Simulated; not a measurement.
**BAs5: a trial structure relaxed**

Where does this trial cell of BAs5 go when cell and atoms are let free?

Method: DFT PBE, scalar-relativistic, plane waves, PAW.

2 further runs of the same task are left out: 1 that didn't finish, 1 set aside as unsound or not needed.

**1. Starting point**

Symmetry: P6/mmm, No. 191, hexagonal system. Conventional cell: a = 5.687 Å, b = 5.687 Å, c = 4.739 Å, α = 90.00°, β = 90.00°, γ = 120.00°. B (site symmetry 6/mmm) has 18 As at 3.28 to 3.70 Å as nearest neighbours. Around As (site symmetry mmm) lie 8 As at 2.84 to 2.88 Å. As (site symmetry -6m2) is surrounded by 9 As at 2.88 to 3.28 Å and 3 B at 3.28 Å.

Coordinates:

```xyz
6
Lattice="5.6873 0.0000 0.0000 -2.8436 4.9253 0.0000 0.0000 0.0000 4.7387" Properties=species:S:1:pos:R:3 pbc="T T T"
B     0.0000    0.0000    0.0000
As    2.8436    0.0000    2.3693
As    1.4218    2.4627    2.3693
As   -1.4218    2.4627    2.3693
As    0.0000    3.2836    0.0000
As    2.8436    1.6418    0.0000
```

A structure generator made this guess: species swapped into a database cell of GdRh5 (P6/mmm, No. 191), with B on the Gd sites and As on the Rh sites. The dimensions are guesses.

**2. Probe: one point on a coarse mesh**

Input file input.yaml:

```yaml
crystal:
  lattice:
    - [5.68727703, 0.0, 0.0]
    - [-2.84363852, 4.92532639, 0.0]
    - [0.0, 0.0, 4.73866399]
  atoms:
    - { symbol: B, position: [0.0, 0.0, 0.0] }
    - { symbol: As, position: [0.5, 0.0, 0.5] }
    - { symbol: As, position: [0.5, 0.5, 0.5] }
    - { symbol: As, position: [0.0, 0.5, 0.5] }
    - { symbol: As, position: [0.33333333, 0.66666667, 0.0] }
    - { symbol: As, position: [0.66666667, 0.33333333, 0.0] }
basis:
  ecutwfc: 420
kpoints:
  mp_grid: { grid: [6, 6, 4] }
hamiltonian:
  xc: pbe
scf:
  occupations: { method: gaussian, width: 0.1 }
  lower_state_search: "off"
output:
  forces: true
  stress: true
  eigenvalues: true
```

The run is started by

```sh
dft run input.yaml --threads 1 --pin off --max-ram 2048MiB --backend cpu --events-out ev --progress --plain --runs-dir out
```

Output, shortened:

```text
Warning: RAYON_NUM_THREADS=1 ignored (pool sized by the plan → 1); use --threads N
[...]
Pseudopotentials: kind: paw
Pseudopotential: B, paw, valence charge 3, recommended cutoff 420 eV (normal), B.paw
Pseudopotential: As, paw, valence charge 15, recommended cutoff 420 eV (normal), As.paw
Functional definition: PBE
[...]
Crystal: 6 atoms, lattice volume = 132.738 Å³
Basis set: ecut = 420 eV, 2631 PW (Γ), exchange–correlation on 80×80×64 points (8 copies of the dense FFT grid, shifted against one another)
Bands: 47, of which v1, the nominal top of the filled ones, is band 39 counted from 1 (38 counted from 0)
Symmetry: 24 space group operations
Space group: P6/mmm (ITA 191), of the structure as read, at distance tolerance 5.1e-5 Å
[...]
SCF converged after 7 iterations
Free energy (F): -24429.638053 eV
[...]
E sigma→0 (E₀):  -24429.630432 eV
Entropy (-TS):   -0.015242 eV (-2.540 meV/atom)
Fermi energy:    8.587869 eV
[...]
--- Forces (eV/Å), atoms counted from 1 ---
  atom   1  B      0.00000000     0.00000000     0.00000000
  atom   2  As    -0.00000000     0.00000000     0.00000000
  atom   3  As     0.00000000     0.00000000     0.00000000
  atom   4  As     0.00000000     0.00000000    -0.00000000
  atom   5  As    -0.00000000     0.00000000    -0.00000000
  atom   6  As     0.00000000    -0.00000000     0.00000000
[...]
--- Stress (GPa, compression-positive) ---
       -4.789801       0.000000       0.000000
       -0.000000      -4.789801       0.000000
        0.000000       0.000000      -1.574935
  P = ⅓ Tr σ = -3.7182 GPa (-37.182 kbar)
--- Band table (eV; the first three rows and the last of 21) ---
[...]
```

It took 5.1 s on 1 thread of Intel Xeon Platinum 8488C (Sapphire Rapids), shared host; peak memory 0.47 GiB.

Read-out: pressure -3.7 GPa, largest force 0.00 eV/Å, gap on this mesh none (metal). The coarse relaxation is skipped.

(Continued in part 2 of 3.)
